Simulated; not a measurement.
# FrBr2F (CsBr2F-type): a single-point run

Aim: a sound single-point run of FrBr2F (CsBr2F-type). The structure is shown as the input types it.

Computed with an electronic-structure code (DFT PBEsol, scalar-relativistic, plane waves, PAW, unless a step's input says otherwise).

2 further runs of the same task are left out: 1 that didn't finish, 1 set aside as unsound or not needed.

### 1 The structure to begin with

The structure is tetragonal, space group P4/mmm (No. 123). Conventional cell: a = 4.342 Å, b = 4.342 Å, c = 7.219 Å, α = 90.00°, β = 90.00°, γ = 90.00°. Br (site symmetry 4mm) has 1 Br at 2.38 Å and 1 F at 2.42 Å as nearest neighbours. Fr (site symmetry 4/mmm) is surrounded by 4 F at 3.07 Å. Around F (site symmetry 4/mmm) lie 2 Br at 2.42 Å and 4 Fr at 3.07 Å.

Structure file:

```cif
data_structure
_symmetry_space_group_name_H-M 'P4/mmm'
_symmetry_Int_Tables_number 123
_cell_length_a 4.3420
_cell_length_b 4.3420
_cell_length_c 7.2193
_cell_angle_alpha 90.000
_cell_angle_beta 90.000
_cell_angle_gamma 90.000
_cell_volume 136.11
loop_
_atom_site_label
_atom_site_type_symbol
_atom_site_symmetry_multiplicity
_atom_site_Wyckoff_symbol
_atom_site_fract_x
_atom_site_fract_y
_atom_site_fract_z
_atom_site_occupancy
Br1 Br 2 h 0.50000 0.50000 0.33542 1
Fr1 Fr 1 a 0.00000 0.00000 0.00000 1
F1 F 1 c 0.50000 0.50000 0.00000 1
```

### 2 The run

The input, input.yaml:

```yaml
crystal:
  lattice:
    - [4.3420367327, 0.0, 0.0]
    - [0.0, 4.3420367327, 0.0]
    - [0.0, 0.0, 7.2192909521]
  atoms:
    - { symbol: Br, position: [0.5, 0.5, 0.3354242592], spin: 2.0 }
    - { symbol: Br, position: [0.5, 0.5, 0.6645757408] }
    - { symbol: Fr, position: [0.0, 0.0, 0.0] }
    - { symbol: F, position: [0.5, 0.5, 0.0] }
basis:
  ecutwfc: 600
  ecutrho_ratio: 5
kpoints:
  mp_grid: { grid: [6, 6, 4] }
hamiltonian:
  xc: pbesol
scf:
  occupations: { method: gaussian, width: 0.05 }
  max_iter: 60
output:
  forces: true
  stress: true
```

Run with:

```bash
$ dft run input.yaml --threads 4 --pin off --max-ram 4096MiB --backend cpu --events-out ev --progress --plain --runs-dir out
```

The log of the run:

```text
Error: inconsistent input (magnetization.spin_polarized): false but per-atom `spin:`, `per_species`, `initial_magnetization`, `magnetic_field`, or `spin_locking` is set
```

It took 0.02 s on 4 threads of Intel Xeon Platinum 8559C (Emerald Rapids), shared host; peak memory 0.04 GiB.

### 3 Diagnosis

Nothing was computed: the input was turned down at the start. It says: «inconsistent input (magnetization.spin_polarized): false but per-atom `spin:`, `per_species`, `initial_magnetization`, `magnetic_field`, or `spin_locking` is set»

The atoms carry spins in the input while the run has one spin channel.

What to do: switch spin polarisation on, or remove the moments.

### 4 Second try

Other changes include scf.max_iter, kpoints.band_path, scf.n_extra_bands, output requests.

The input, input.yaml:

```yaml
crystal:
  lattice:
    - [4.3420367327, 0.0, 0.0]
    - [0.0, 4.3420367327, 0.0]
    - [0.0, 0.0, 7.2192909521]
  atoms:
    - { symbol: Br, position: [0.5, 0.5, 0.3354242592] }
    - { symbol: Br, position: [0.5, 0.5, 0.6645757408] }
    - { symbol: Fr, position: [0.0, 0.0, 0.0] }
    - { symbol: F, position: [0.5, 0.5, 0.0] }
basis:
  ecutwfc: 600
  ecutrho_ratio: 5
kpoints:
  mp_grid: { grid: [6, 6, 4] }
  band_path:
    path:
      - [[0.0, 0.0, 0.0], [0.0, 0.5, 0.0], [0.5, 0.5, 0.0], [0.0, 0.0, 0.0], [0.0, 0.0, 0.5], [0.0, 0.5, 0.5], [0.5, 0.5, 0.5], [0.0, 0.0, 0.5]]
      - [[0.0, 0.5, 0.0], [0.0, 0.5, 0.5]]
      - [[0.5, 0.5, 0.0], [0.5, 0.5, 0.5]]
    npoints: 14
hamiltonian:
  xc: pbesol
scf:
  occupations: { method: gaussian, width: 0.05 }
  n_extra_bands: 13
output:
  forces: true
  stress: true
  eigenvalues: true
  populations: true
  dos: { projected: true, de: 0.02, nscf_kmesh: { grid: [9, 9, 6] } }
  bader: false
  write_density: true
  write_potential: true
  elf: true
  volumetric_format: npy
```

Run with:

```bash
$ dft run input.yaml --threads 4 --pin off --max-ram 4096MiB --backend cpu --events-out ev --progress --plain --runs-dir out
```

From the output:

```text
[...]
Basis set: ecut = 600 eV, 4557 PW (Γ), exchange–correlation on 80×80×144 points (8 copies of the dense FFT grid, shifted against one another)
[...]
k-points: 30 of 144
[...]
SCF iter   1: F=—  HF=-20830.348356 eV  |F-HF|=—  |Δ(HF+E_count)|=         —  Δρ=1.67e-1  dr2=4.22e1  ethr=3.10e-3  ⟨swp⟩=7.8  Hψ=5682  notcnv=0  defer=34
preconditioner: auto → LDOS  [metal: Δε(μ)=0.005 eV  Ē_g=11.560 eV  σ=0.050 eV  W_gap=0.05  n_scr=28 (ndim 8)  ℏωp=16.2 eV  f_vac=0.104  D(μ)=5.19/eV (n_scr^D=38)  β→1.0]
SCF iter   2: F=—  HF=-20822.578177 eV  |F-HF|=—  |Δ(HF+E_count)|=    7.77e0  Δρ=1.14e-1  dr2=6.35e0  ethr=3.10e-3  ⟨swp⟩=5.2  Hψ=2779  notcnv=0  defer=183
[...]
SCF iter   9: F=—  HF=-20820.726504 eV  |F-HF|=—  |Δ(HF+E_count)|=   5.82e-8  Δρ=8.44e-6  dr2=1.18e-7  ethr=2.50e-10  ⟨swp⟩=20.4  Hψ=10052  notcnv=0
SCF iter  10: F=-20820.726504 eV  HF=-20820.726504 eV  |F-HF|=3.64e-10  |Δ(HF+E_count)|=   1.21e-8  Δρ=8.72e-7  dr2=1.24e-9  ethr=2.50e-10  ⟨swp⟩=9.2  Hψ=5108  notcnv=0
[...]
SCF converged after 10 iterations
Free energy (F): -20820.726504 eV
[...]
E sigma→0 (E₀):  -20820.726504 eV
Fermi energy:    3.671321 eV
[...]
  P = ⅓ Tr σ = 0.0013 GPa (0.013 kbar)
[...]
```

It took 7.3 s on 4 threads of Intel Xeon Platinum 8559C (Emerald Rapids), shared host; peak memory 1.1 GiB.

Density in a lattice plane of the grid's cell (edges 4.34 and 7.22 Å, at 0.500 of the third edge), which holds Br and F.

Ten even steps from ' ' (0.01 e/Å³) to '@' (13.95 e/Å³):
```
            ::==::          
                            
                            
                            
                            
                            
                            
                            
                            
                            
                            
                            
                            
                            
                            
                            
                            
                            
            ::==::          
          ..**@@**..        
```
Columns run along the first of these edges and rows up along the second, over one cell in 14 and 20 even steps from the bottom left corner. Atoms in the plane (fractional): Br at (0.50, 0.34), Br at (0.50, 0.66), F at (0.50, 0.00).

ELF in the same plane.

Values, 12 rows by 8 columns:
```
0.01 0.01 0.17 0.67 0.77 0.67 0.17 0.01
0.01 0.02 0.10 0.16 0.18 0.16 0.10 0.02
0.01 0.30 0.80 0.82 0.42 0.82 0.80 0.30
0.02 0.51 0.90 0.64 0.04 0.64 0.90 0.51
0.01 0.25 0.68 0.75 0.36 0.75 0.68 0.25
0.00 0.04 0.21 0.51 0.68 0.51 0.21 0.04
0.01 0.25 0.68 0.75 0.36 0.75 0.68 0.25
0.02 0.51 0.90 0.64 0.04 0.64 0.90 0.51
0.01 0.30 0.80 0.82 0.42 0.82 0.80 0.30
0.01 0.02 0.10 0.16 0.18 0.16 0.10 0.02
0.01 0.01 0.17 0.67 0.77 0.67 0.17 0.01
0.01 0.02 0.40 0.81 0.41 0.81 0.40 0.02
```
Columns run along the first of these edges and rows up along the second, over one cell in 8 and 12 even steps from the bottom left corner. Atoms in the plane (fractional): Br at (0.50, 0.34), Br at (0.50, 0.66), F at (0.50, 0.00).

Both are smooth fields of the valence electrons: close to the nuclei they are not physical.

Outside the cores ELF peaks at 0.93 beside Br, off the lines to its neighbours, 0.8 Å from Br; 0.83 in the shell around F, 0.6 Å from F; 0.75 beside Fr, off the lines to its neighbours, 1.2 Å from Fr.

### 5 Results

```
                           quantity                              value
                          first try                            refused
                              cause  moments without spin polarisation
                         second try           converged, 10 SCF cycles
energy (zero set by the potentials)                     -20820.7265 eV
                           pressure                           0.00 GPa
                    gap on the mesh                            1.75 eV
                      largest force                         0.006 eV/Å
```

What this shows: With the input mended the run converges in 10 SCF cycles. The largest force in the second run is 0.006 eV/Å, so the atoms are close to their relaxed places. The gap of the reference lacks spin-orbit coupling, though the cell holds Fr.

These are semilocal Kohn-Sham gaps, which aren't the measured quantity. Such gaps usually fall short of the measured ones.
